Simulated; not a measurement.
# MgBr: one candidate structure, part 2 of 2

Where does MgBr go from the start given, cinnabar type (P3_221, No. 154)?

DFT PBE, scalar-relativistic, plane waves, PAW.

### 4 Relaxing cell and atoms (candidate A)

Contents of input.yaml:

```yaml
crystal:
  lattice:
    - [2.1921394099, 1.2656322784, 3.4655273741]
    - [-2.1921394099, 1.2656322784, 3.4655273741]
    - [0.0, -2.5312645568, 3.4655273741]
  atoms:
    - { symbol: Mg, position: [0.0, 0.0, 0.0] }
    - { symbol: Br, position: [0.5, 0.5, 0.5] }
basis:
  ecutwfc: 420
kpoints:
  mp_grid: { grid: [18, 18, 18] }
hamiltonian:
  xc: pbe
scf:
  occupations: { method: gaussian, width: 0.1 }
output:
  forces: true
  stress: true
  eigenvalues: true
relax:
  adjacent_minimum: "off"
  f_tol: 0.01
  max_steps: 80
  cell: { stress_tol: 0.05 }
```

Command:

```console
$ dft run input.yaml --threads 1 --pin off --max-ram 2560MiB --backend cpu --events-out ev --progress --plain --runs-dir out
```

Output, shortened:

```text
Warning: RAYON_NUM_THREADS=1 ignored (pool sized by the plan → 1); use --threads N
[...]
Pseudopotentials: kind: paw
Pseudopotential: Mg, paw, valence charge 10, recommended cutoff 420 eV (normal), Mg.paw
Pseudopotential: Br, paw, valence charge 7, recommended cutoff 420 eV (normal), Br.paw
Functional definition: PBE
[...]
Crystal: 2 atoms, lattice volume = 57.689 Å³
Basis set: ecut = 420 eV, 1151 PW (Γ), exchange–correlation on 60×60×60 points (8 copies of the dense FFT grid, shifted against one another)
Bands: 13, of which v1, the nominal top of the filled ones, is band 9 counted from 1 (8 counted from 0)
Symmetry: 12 space group operations
Space group: R-3m (ITA 166), of the structure as read, at distance tolerance 3.9e-5 Å
k-points: 580 of 5832
[...]
SCF iter   1: F=—  HF=-4708.037320 eV  |F-HF|=—  |Δ(HF+E_count)|=         —  Δρ=1.31e-3  dr2=1.93e-3  ethr=1.77e-3  ⟨swp⟩=5.5  Hψ=42560  notcnv=0
[...]
  atom   2  Br     0.00000000    -0.00000000    -0.00000000
[...]
--- Stress (GPa, compression-positive) ---
        0.045584      -0.000000      -0.000000
        0.000000       0.045584       0.000000
        0.000000       0.000000      -0.024142
  P = ⅓ Tr σ = 0.0223 GPa (0.223 kbar)
--- Band table (eV; the first three rows and the last of 580) ---
  k-point 0: bands = ["-71.8757", "-38.6349", "-38.6349", "-38.6342", "-11.4282", "1.1523", "1.1523", "1.2784", "3.1700", "10.2926", "10.2926", "10.7039", "12.1020"]
[...]
--- Relaxed structure (1 steps of the walk, 1 accepted, 1 SCFs on fresh bases) ---
  F+E_penalty+E_count = -4708.03607986 eV   max|allowed force component| = 8.415e-30 eV/Å   (the final SCF, on the basis selected at the relaxed cell)
  cell:  # Å, volume = 57.6894 Å³
    - [2.192139409893979, 1.2656322784034764, 3.4655273741]
    - [-2.192139409893979, 1.2656322784034764, 3.4655273741]
    - [0.0, -2.5312645568069523, 3.4655273741]
  atoms:
    - { symbol: Mg, position: [0.0, 0.0, 0.0] }
    - { symbol: Br, position: [0.49999999999999994, 0.49999999999999994, 0.49999999999999994] }
```

Wall time 79 s (1 thread of Arm Neoverse N1, shared host); peak memory 0.66 GiB.

Step by step:

```
step  energy from step 1 (eV/cell)  largest force component (eV/Å)  pressure (GPa)  volume (Å³)
   1                        0.0000                          0.0000            0.02        57.69
   2                        0.0000                          0.0000            0.02        57.69
```

Step 1 is the start. Step 2 repeats the geometry before it on a plane-wave basis chosen anew for that cell, so its energy need not be comparable with the rows above.

Lengths and angles in the start's conventional setting:

|  | before | after | change |
| --- | --- | --- | --- |
| a (Å) | 4.384 | 4.384 | 0.0 % |
| b (Å) | 4.384 | 4.384 | 0.0 % |
| c (Å) | 10.397 | 10.397 | 0.0 % |
| volume (Å³/atom) | 28.84 | 28.84 | 0.0 % |
| shortest distance (Å) | 3.068 | 3.068 | 0.0 % |
| space group (0.01 Å) | R-3m | R-3m | same |

Forces and stress were held to the start's 12 operations: a distortion of lower symmetry was not tested.

### 5 Changing settings: chi_scale 0.3

Changes to input.yaml since step 4:

```diff
@@ -16,10 +16,6 @@
   occupations: { method: gaussian, width: 0.1 }
+  initial_density: { chi_scale: 0.3 }
 output:
   forces: true
+  eigenvalues: true
   stress: true
-  eigenvalues: true
-relax:
-  adjacent_minimum: "off"
-  f_tol: 0.01
-  max_steps: 80
-  cell: { stress_tol: 0.05 }
```

Command:

```console
$ dft run input.yaml --threads 1 --pin off --max-ram 2560MiB --backend cpu --events-out ev --progress --plain --runs-dir out
```

Output, shortened:

```text
Warning: RAYON_NUM_THREADS=1 ignored (pool sized by the plan → 1); use --threads N
[...]
[... 4 set-up lines as earlier in the session ...]
[...]
Crystal: 2 atoms, lattice volume = 57.689 Å³
Basis set: ecut = 420 eV, 1151 PW (Γ), exchange–correlation on 60×60×60 points (8 copies of the dense FFT grid, shifted against one another)
Bands: 13, of which v1, the nominal top of the filled ones, is band 9 counted from 1 (8 counted from 0)
[... 2 set-up lines as earlier in the session ...]
k-points: 580 of 5832
[...]
SCF iter   1: F=—  HF=-4715.367215 eV  |F-HF|=—  |Δ(HF+E_count)|=         —  Δρ=1.47e-1  dr2=2.07e1  ethr=3.10e-3  ⟨swp⟩=6.1  Hψ=47617  notcnv=0
[...]
SCF iter   9: F=-4708.036080 eV  HF=-4708.036080 eV  |F-HF|=1.14e-8  |Δ(HF+E_count)|=   6.13e-7  Δρ=2.93e-6  dr2=3.54e-9  ethr=5.88e-10  ⟨swp⟩=8.2  Hψ=45078  notcnv=0
[...]
SCF converged after 9 iterations
Free energy (F): -4708.036080 eV
[...]
E sigma→0 (E₀):  -4708.032593 eV
Entropy (-TS):   -0.006974 eV (-3.487 meV/atom)
Fermi energy:    5.721614 eV
[...]
--- Forces (eV/Å), atoms counted from 1 ---
  atom   1  Mg     0.00000000     0.00000000     0.00000000
  atom   2  Br     0.00000000     0.00000000     0.00000000
[...]
--- Stress (GPa, compression-positive) ---
        0.045617      -0.000000       0.000000
        0.000000       0.045617       0.000000
        0.000000       0.000000      -0.024143
  P = ⅓ Tr σ = 0.0224 GPa (0.224 kbar)
--- Band table (eV; the first three rows and the last of 580) ---
  k-point 0: bands = ["-71.8757", "-38.6348", "-38.6348", "-38.6341", "-11.4282", "1.1523", "1.1523", "1.2783", "3.1700", "10.2927", "10.2927", "10.7040", "12.1020"]
[...]
```

It took 44 s on 1 thread of Arm Neoverse N1, shared host; peak memory 0.59 GiB.

```
    run     ending  energy change  pressure (GPa)  gap (eV)  force (eV/Å)  cycles  time
 step 4  converged              0             0.0      0.00          0.00       -  79 s
variant  converged   0.0 meV/atom             0.0      0.00          0.00       9  44 s
```

With the changed start the energy agrees within 0.5 meV/atom.

### 6 Results

This closing draws on all 2 parts. Changes of volume or cell count from the first structure of part 1.

Formation energies count from the elements, computed with the same settings in runs not shown here.

Rows marked E are candidates relaxed earlier by the same steps.

| candidate | start | space group at the end | atoms | volume (Å³/atom) | energy above the lowest (meV/atom) | gap on the mesh (eV) | formation energy (eV/atom) |
| --- | --- | --- | --- | --- | --- | --- | --- |
| A | cinnabar type (P3_221, No. 154) | R-3m | 2 | 28.84 | 0.0 | 0.00 | -0.525 |
| E1 | hexagonal BN type (P6_3/mmc, No. 194) | P6_3/mmc | 4 | 35.04 | 52.9 | 0.00 | -0.472 |

What this shows: A (R-3m) is lowest, 53 meV/atom under E1. The ranking holds among these candidates alone. Candidate A ended in another space group than at the start: P3_221 to R-3m. With -0.52 eV/atom the lowest lies under the elements, which doesn't yet make it stable against other compounds of them. Spin polarisation is off in the runs that give these values; a magnetic solution could lie lower.
